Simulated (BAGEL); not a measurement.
**GeHBr (SMILES [GeH][Br]) at HF/def2-TZVPP (density fitting with qzvpp-jkfit)**

Aim: the vertical ionisation energy of GeHBr at HF/def2-TZVPP (density fitting with qzvpp-jkfit), from 2 runs. 

The calculation is run with BAGEL 1.2.2.

### 1 The system as given

GeHBr: 3 atoms, total charge 0, spin state singlet. SMILES: `[GeH][Br]`. The coordinates come from a PBE0-D4/def2-TZVP relaxation.

Bond lengths: Ge1–Br2 2.339 Å, Ge1–H3 1.598 Å. Angles: Br2–Ge1–H3 93.3°.

### 2 A single-point energy at HF/def2-TZVPP (density fitting with qzvpp-jkfit)

File hf.json:

```json
{ "bagel" : [

{
  "title" : "molecule",
  "basis" : "tzvpp",
  "df_basis" : "qzvpp-jkfit",
  "angstrom" : "true",
  "geometry" : [
    { "atom" : "Ge", "xyz" : [       0.359400,      -0.859900,       0.094000 ] },
    { "atom" : "Br", "xyz" : [       0.673600,       1.417200,       0.525900 ] },
    { "atom" : "H", "xyz" : [      -1.044000,      -0.622200,      -0.633200 ] }
  ]
},

{ "title" : "hf" },

{ "title" : "print", "file" : "orbitals.molden", "orbitals" : "true" }

]}
```

The run is started by

```console
BAGEL_NUM_THREADS=1 BAGEL hf.json > hf.out
```

Standard output:

```text
* using 1 threads per process

  ===============================================================
  ===============================================================

  *** Geometry ***

  { "atom" : "Ge", "xyz" : [      0.679168,     -1.624975,      0.177634 ] },
  { "atom" : "Br", "xyz" : [      1.272920,      2.678120,      0.993807 ] },
  { "atom" : "H", "xyz" : [     -1.972874,     -1.175788,     -1.196575 ] },

  Number of auxiliary basis functions:      550

  Since a DF basis is specified, we compute 2- and 3-index integrals:
    o Being stored without compression. Storage requirement is 0.053 GB

  Number of basis functions:      110
  Number of electrons      :       68

    * METHOD: MOLECULE                             1.07

  *** RHF ***

  === Nuclear Repulsion ===
   270.3653676676

      * DIIS with orbital gradients will be used.

  === RHF iteration (tzvpp) ===
      0      -4648.34127431          0.00639084           0.37
      1      -4648.37637013          0.00315058           0.34
      2      -4648.38354376          0.00073414           0.35
      3      -4648.38423246          0.00024554           0.36
      4      -4648.38432650          0.00008552           0.35
      5      -4648.38433737          0.00003492           0.36
      6      -4648.38433962          0.00001591           0.36
      7      -4648.38434014          0.00000417           0.35
      8      -4648.38434016          0.00000155           0.37
      9      -4648.38434017          0.00000061           0.35
     10      -4648.38434017          0.00000022           0.35
     11      -4648.38434017          0.00000008           0.22
     12      -4648.38434017          0.00000003           0.19
     13      -4648.38434017          0.00000001           0.19
     14      -4648.38434017          0.00000000           0.20
    * SCF iteration converged.

    * Permanent dipole moment:
           (    0.157195,     0.782406,     0.174876) a.u.

    * METHOD: HF                                   5.77

    * METHOD: PRINT                                0.01

  ===============================================================
```

Wall time 7.5 s (1 thread of Intel Xeon at 2.50GHz (Skylake/Cascade Lake), shared host).

### 3 The doublet cation at the same level

File input.json:

```json
{ "bagel" : [

{
  "title" : "molecule",
  "basis" : "tzvpp",
  "df_basis" : "qzvpp-jkfit",
  "angstrom" : true,
  "geometry" : [
    { "atom" : "Ge", "xyz" : [    0.359400,   -0.859900,    0.094000 ] },
    { "atom" : "Br", "xyz" : [    0.673600,    1.417200,    0.525900 ] },
    { "atom" : "H", "xyz" : [   -1.044000,   -0.622200,   -0.633200 ] }
  ]
},
{
  "title" : "uhf",
  "charge" : 1,
  "nopen" : 1
},
{
  "title" : "print",
  "file" : "orbitals.molden",
  "orbitals" : true
}

]}
```

The run is started by

```console
BAGEL_NUM_THREADS=1 BAGEL input.json > input.out
```

Standard output:

```text
* using 1 threads per process

  ===============================================================
  ===============================================================

  *** Geometry ***

  { "atom" : "Ge", "xyz" : [      0.679168,     -1.624975,      0.177634 ] },
  { "atom" : "Br", "xyz" : [      1.272920,      2.678120,      0.993807 ] },
  { "atom" : "H", "xyz" : [     -1.972874,     -1.175788,     -1.196575 ] },

  Number of auxiliary basis functions:      550

  Since a DF basis is specified, we compute 2- and 3-index integrals:
    o Being stored without compression. Storage requirement is 0.053 GB

  Number of basis functions:      110
  Number of electrons      :       68

    * METHOD: MOLECULE                             1.10

  *** Open-shell HF ***

  === Nuclear Repulsion ===
   270.3653676676

      * DIIS with orbital gradients will be used.

  === UHF iteration (tzvpp) ===
      0      -4647.96540915          0.01832193           0.66
      1      -4648.03490876          0.01143445           0.68
      2      -4648.05270883          0.00773594           0.66
      3      -4648.06253033          0.00084314           0.59
      4      -4648.06319658          0.00042151           0.63
      5      -4648.06353226          0.00020042           0.61
      6      -4648.06361685          0.00012341           0.56
      7      -4648.06365751          0.00007662           0.66
      8      -4648.06368150          0.00004068           0.58
      9      -4648.06368903          0.00002923           0.58
     10      -4648.06369424          0.00001884           0.55
     11      -4648.06369570          0.00001193           0.53
     12      -4648.06369621          0.00000690           0.66
     13      -4648.06369634          0.00000419           0.57
     14      -4648.06369641          0.00000308           0.63
     15      -4648.06369645          0.00000192           0.58
     16      -4648.06369647          0.00000111           0.52
     17      -4648.06369647          0.00000078           0.54
     18      -4648.06369648          0.00000049           0.56
     19      -4648.06369648          0.00000039           0.67
     20      -4648.06369648          0.00000029           0.61
     21      -4648.06369648          0.00000019           0.64
     22      -4648.06369648          0.00000013           0.59
     23      -4648.06369648          0.00000008           0.59
     24      -4648.06369648          0.00000006           0.54
     25      -4648.06369648          0.00000004           0.56
     26      -4648.06369648          0.00000003           0.58
     27      -4648.06369648          0.00000002           0.57
     28      -4648.06369648          0.00000001           0.59
     29      -4648.06369648          0.00000001           0.63
    * SCF iteration converged.

    * S^2 (UHF) is 0.7902

    * Permanent dipole moment:
           (    0.382182,     1.891124,     0.423886) a.u.

    * METHOD: UHF                                 18.88

    * METHOD: PRINT                                0.03

  ===============================================================
```

It took 21 s on 1 thread of Intel Xeon at 2.50GHz (Skylake/Cascade Lake), shared host.

### 4 Results

Level: HF/def2-TZVPP (density fitting with qzvpp-jkfit).

```
                                          quantity           value
                       singlet GeHBr: total energy  -4648.38434 Eh
                      singlet GeHBr: dipole moment          2.08 D
                        singlet GeHBr: HOMO energy        -9.50 eV
                        singlet GeHBr: LUMO energy        -0.04 eV
                      singlet GeHBr: HOMO–LUMO gap         9.46 eV
                      doublet cation: total energy  -4648.06370 Eh
                              doublet cation: ⟨S²⟩           0.790
vertical ionisation energy (to the doublet cation)        8.725 eV
```

**Reading.** The vertical ionisation energy comes to 8.73 eV (842 kJ/mol). −ε(HOMO) before ionisation, 9.50 eV, is 0.77 eV above this ionisation energy.
